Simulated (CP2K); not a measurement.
# GaH2O2 (SMILES [OH][Ga][OH]) at PM6

Aim: the vertical ionisation energy of GaH2O2 at PM6, from 2 runs. 

The calculation is run with CP2K 2026.2.

1 further run of the same task is left out (it didn't finish).

### Step 1. The molecule

GaH2O2 has 5 atoms, charge 0, and is taken as a doublet. As SMILES, `[OH][Ga][OH]`. The coordinates come from a PBE0-D4/def2-TZVP relaxation. This is one conformer, not always the lowest.

Bond lengths: O1–Ga2 1.804 Å, Ga2–O3 1.795 Å, O1–H4 0.960 Å, O3–H5 0.963 Å. Angles: O1–Ga2–O3 114.9°, Ga2–O1–H4 114.9°, Ga2–O3–H5 111.1°.

### Step 2. A single-point energy at PM6

Contents of molecule.xyz:

```xyz
5

O     -0.370600     0.021600    -1.274400
Ga    -0.311700    -0.753800     0.353600
O      0.618200     0.154900     1.591100
H     -0.867400    -0.464600    -1.936500
H      0.981500     0.968200     1.224700
```

Contents of molecule.inp:

```
&GLOBAL
  PROJECT_NAME molecule
  RUN_TYPE ENERGY
  PRINT_LEVEL MEDIUM
&END GLOBAL

&FORCE_EVAL
  METHOD QUICKSTEP
  &DFT
    CHARGE 0
    MULTIPLICITY 2
    SPIN_POLARIZED T
    &QS
      METHOD PM6
      EPS_DEFAULT 1.0E-10
      &SE
        &COULOMB
          CUTOFF [angstrom] 50
          RC_RANGE [angstrom] 0
        &END COULOMB
        &EXCHANGE
          CUTOFF [angstrom] 50
          RC_RANGE [angstrom] 0
        &END EXCHANGE
      &END SE
    &END QS
    &POISSON
      PERIODIC NONE
      POISSON_SOLVER ANALYTIC
    &END POISSON
    &SCF
      SCF_GUESS ATOMIC
      EPS_SCF 1.0E-07
      MAX_SCF 100
      &DIAGONALIZATION
        ALGORITHM STANDARD
      &END DIAGONALIZATION
      &MIXING
        METHOD DIRECT_P_MIXING
        ALPHA 0.4
      &END MIXING
    &END SCF
    &PRINT
      &MOMENTS
        PERIODIC F
        REFERENCE COM
        MAX_MOMENT 1
      &END MOMENTS
      &MO ON
        ENERGIES T
        OCCUPATION_NUMBERS T
        NDIGITS 6
        &EACH
          QS_SCF 0
        &END EACH
        ADD_LAST NUMERIC
      &END MO
      &HIRSHFELD OFF
      &END HIRSHFELD
    &END PRINT
  &END DFT
  &SUBSYS
    &CELL
      ABC [angstrom] 11.8 11.7 13.5
      PERIODIC NONE
    &END CELL
    &TOPOLOGY
      COORD_FILE_NAME molecule.xyz
      COORD_FILE_FORMAT XYZ
      &CENTER_COORDINATES
      &END CENTER_COORDINATES
    &END TOPOLOGY
  &END SUBSYS
&END FORCE_EVAL
```

Launch:

```
OMP_NUM_THREADS=1 cp2k.psmp -i molecule.inp > molecule.out 2>&1
```

Standard output:

```text
CP2K| version string:                                       CP2K version 2026.2
[...]
 GLOBAL| Method name                                                        CP2K
[...]
 GLOBAL| Run type                                                         ENERGY
[...]
                             - Atoms:                                          5
[...]
                             - Spherical basis functions:                     14
[...]
 Number of electrons:                                                          9
[...]
     1 P_Mix/Diag. 0.40E+00    0.0     0.58828913       -21.1869202240 -2.12E+01
[...]
    22 DIIS/Diag.  0.60E-07    0.0     0.00000007       -24.6109489692 -1.85E-13
  *** SCF run converged in    22 steps ***
  Core-core repulsion energy [eV]:                            614.71759815218616
  Core Hamiltonian energy [eV]:                             -1137.17728929858981
  Two-electron integral energy [eV]:                         -294.47657665922674
  Electronic energy [eV]:                                   -1284.41557762820321
  Total energy [eV]:                                         -669.69797947601705
  Atomic reference energy [eV]:                               666.45513991223561
  Heat of formation [kcal/mol]:                               -74.78166279669482
[...]
 SE_DIPOLE| Moment [Debye]          1.07466209       1.03496089       1.45783109
 SE_DIPOLE| Derivative [a.u.]       0.00000000       0.00000000       0.00000000
 ENERGY| Total FORCE_EVAL ( QS ) energy [hartree]            -24.610948969236652
[...]
```

It took 0.24 s on 1 thread of Arm Neoverse V2, shared host.

### Step 3. The singlet cation at the same level

molecule.xyz is that of step 2.

Contents of mol.inp:

```
&FORCE_EVAL
  METHOD QUICKSTEP
  &DFT
    CHARGE 1
    &QS
      METHOD PM6
      EPS_DEFAULT 1.0E-10
      &SE
        &COULOMB
          CUTOFF [angstrom] 50
          RC_RANGE [angstrom] 0
        &END COULOMB
        &EXCHANGE
          CUTOFF [angstrom] 50
          RC_RANGE [angstrom] 0
        &END EXCHANGE
      &END SE
    &END QS
    &POISSON
      PERIODIC NONE
      POISSON_SOLVER ANALYTIC
    &END POISSON
    &SCF
      SCF_GUESS ATOMIC
      EPS_SCF 1.0E-07
      MAX_SCF 100
      &DIAGONALIZATION
        ALGORITHM STANDARD
      &END DIAGONALIZATION
      &MIXING
        METHOD DIRECT_P_MIXING
        ALPHA 0.4
      &END MIXING
    &END SCF
    &PRINT
      &MOMENTS
        PERIODIC F
        REFERENCE COM
        MAX_MOMENT 1
      &END MOMENTS
      &MO ON
        ENERGIES T
        OCCUPATION_NUMBERS T
        NDIGITS 6
        &EACH
          QS_SCF 0
        &END EACH
        ADD_LAST NUMERIC
      &END MO
      &HIRSHFELD OFF
      &END HIRSHFELD
    &END PRINT
  &END DFT
  &SUBSYS
    &CELL
      ABC 11.8 11.7 13.5
      PERIODIC NONE
    &END CELL
    &TOPOLOGY
      COORD_FILE_NAME molecule.xyz
      COORD_FILE_FORMAT XYZ
      &CENTER_COORDINATES
      &END CENTER_COORDINATES
    &END TOPOLOGY
  &END SUBSYS
&END FORCE_EVAL
&GLOBAL
  PROJECT mol
  RUN_TYPE ENERGY
  PRINT_LEVEL MEDIUM
&END GLOBAL
```

Launch:

```
OMP_NUM_THREADS=1 cp2k.psmp -i mol.inp > mol.out 2>&1
```

Standard output:

```text
CP2K| version string:                                       CP2K version 2026.2
[...]
 GLOBAL| Method name                                                        CP2K
[...]
 GLOBAL| Run type                                                         ENERGY
[...]
                             - Atoms:                                          5
[...]
                             - Spherical basis functions:                     14
[...]
 Number of electrons:                                                         16
[...]
     1 P_Mix/Diag. 0.40E+00    0.0     0.60636207       -20.6625215671 -2.07E+01
[...]
    17 DIIS/Diag.  0.47E-07    0.0     0.00000007       -24.2310132401 -6.22E-13
  *** SCF run converged in    17 steps ***
  Core-core repulsion energy [eV]:                            614.71759815218616
  Core Hamiltonian energy [eV]:                             -1091.60993528341442
  Two-electron integral energy [eV]:                         -364.93413075788709
  Electronic energy [eV]:                                   -1274.07700066235793
  Total energy [eV]:                                         -659.35940251017189
  Atomic reference energy [eV]:                               666.45513991223561
  Heat of formation [kcal/mol]:                               163.63160472738545
[...]
 SE_DIPOLE| Moment [Debye]          1.38252484       1.50035907       1.56237267
 SE_DIPOLE| Derivative [a.u.]       0.00000000       0.00000000       0.00000000
 ENERGY| Total FORCE_EVAL ( QS ) energy [hartree]            -24.231013240118848
[...]
```

Run time: 0.22 s. Hardware: 1 thread of Arm Neoverse V2, shared host.

### Step 4. What came out

Level: PM6.

| quantity | value |
| --- | --- |
| doublet GaH2O2: total energy | -24.61095 Eh |
| doublet GaH2O2: dipole moment | 2.09 D |
| doublet GaH2O2: HOMO energy (highest over α and β) | -10.51 eV |
| doublet GaH2O2: heat of formation | -74.8 kcal/mol |
| singlet cation: total energy | -24.23101 Eh |
| singlet cation: HOMO energy | -17.88 eV |
| singlet cation: heat of formation | 163.6 kcal/mol |
| vertical ionisation energy (to the singlet cation) | 10.339 eV |

**Reading.** The vertical ionisation energy comes to 10.34 eV (238 kcal/mol). Only the singlet of the ionised species was computed; a triplet could lie lower.
